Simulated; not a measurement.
Debugging the interaction energy of a dimer with the counterpoise correction of BBr2H, SMILES BrBBr (the DFT code, driven from Python).

The script, `bbr2h_dimer.py`:
```python
'''Binding of a BBr2H dimer at a trial geometry.'''

import dft as az

FIRST = [
    ('Br', (0.7674, 0.2483, 1.7459)),
    ('B', (-0.2192, 0.0678, -0.0203)),
    ('Br', (0.7211, -0.7282, -1.5882)),
    ('H', (-1.2694, 0.4122, -0.1373)),
]
SECOND = [
    ('Br', (3.0944, -1.4846, 3.4215)),
    ('B', (4.1846, -2.0981, 1.8214)),
    ('Br', (3.4917, -1.7662, -0.0187)),
    ('H', (5.1552, -2.6248, 1.9468)),
]

def energy(atoms, ghosts=()):
    molecule = az.Crystal.molecule()
    for symbol, xyz in atoms:
        molecule = molecule.atom(symbol, xyz)
    calc = (
        molecule.calculation()
        .basis(gaussian='def2-SVP')
        .functional('hf')
        .basis(500)
    )
    deck = calc.input()
    if ghosts:
        deck = deck.set(az.key.basis.gaussian.ghost_atoms, [{'symbol': s, 'position_ang': list(xyz)} for s, xyz in ghosts])
    return az.Session.from_dict(deck).plan().execute().report['free_energy_ev']


def main() -> None:
    # monomers in their own basis and in the basis of the dimer
    both = energy(FIRST + SECOND)
    alone = energy(FIRST) + energy(SECOND)
    ghosted = energy(FIRST, SECOND) + energy(SECOND, FIRST)
    print(f'dimer {both:.6f} eV')
    print(f'interaction, uncorrected   {23.060548 * (both - alone):8.3f} kcal/mol')
    print(f'interaction, counterpoise  {23.060548 * (both - ghosted):8.3f} kcal/mol')
    print(f'basis-set superposition    {23.060548 * (alone - ghosted):8.3f} kcal/mol')


if __name__ == '__main__':
    main()
```

Output of `python bbr2h_dimer.py`:
```text
Traceback (most recent call last):
  File "bbr2h_dimer.py", line 46, in <module>
    main()
    ~~~~^^
  File "bbr2h_dimer.py", line 36, in main
    both = energy(FIRST + SECOND)
  File "bbr2h_dimer.py", line 31, in energy
    return az.Session.from_dict(deck).plan().execute().report['free_energy_ev']
           ~~~~~~~~~~~~~~~~~~~~^^^^^^
dft.RefusalError: invalid value for `basis.gaussian`: such a run doesn't read basis.ecutwfc; remove what it names
```

Find the fault and give the corrected script.

The fault: a plane-wave cutoff beside a Gaussian basis. Mended:

```diff
--- before
+++ after
@@ -25,3 +25,2 @@
         .functional('hf')
-        .basis(500)
     )
```

The mended script runs so:

```console
$ python bbr2h_dimer.py
dimer -281338.220690 eV
interaction, uncorrected      9.697 kcal/mol
interaction, counterpoise    10.942 kcal/mol
basis-set superposition       1.245 kcal/mol
```

Reading the output:
- Total energies depend on the basis set; only differences at equal settings carry meaning.
- The dimer is a generated trial pose of unrelaxed monomers, not a minimum, so the figure is no binding energy, and the basis set is small.
- Hartree-Fock leaves correlation out, so bond, atomisation and ionisation energies come out well too low.
- This level lacks the dispersion part of the attraction (electrostatics and induction are there), which can decide the sign where the interaction is weak.
- Wall time of the script: 22 s on 1 thread of Arm Neoverse V1 (shared host), peak memory 0.58 GiB.
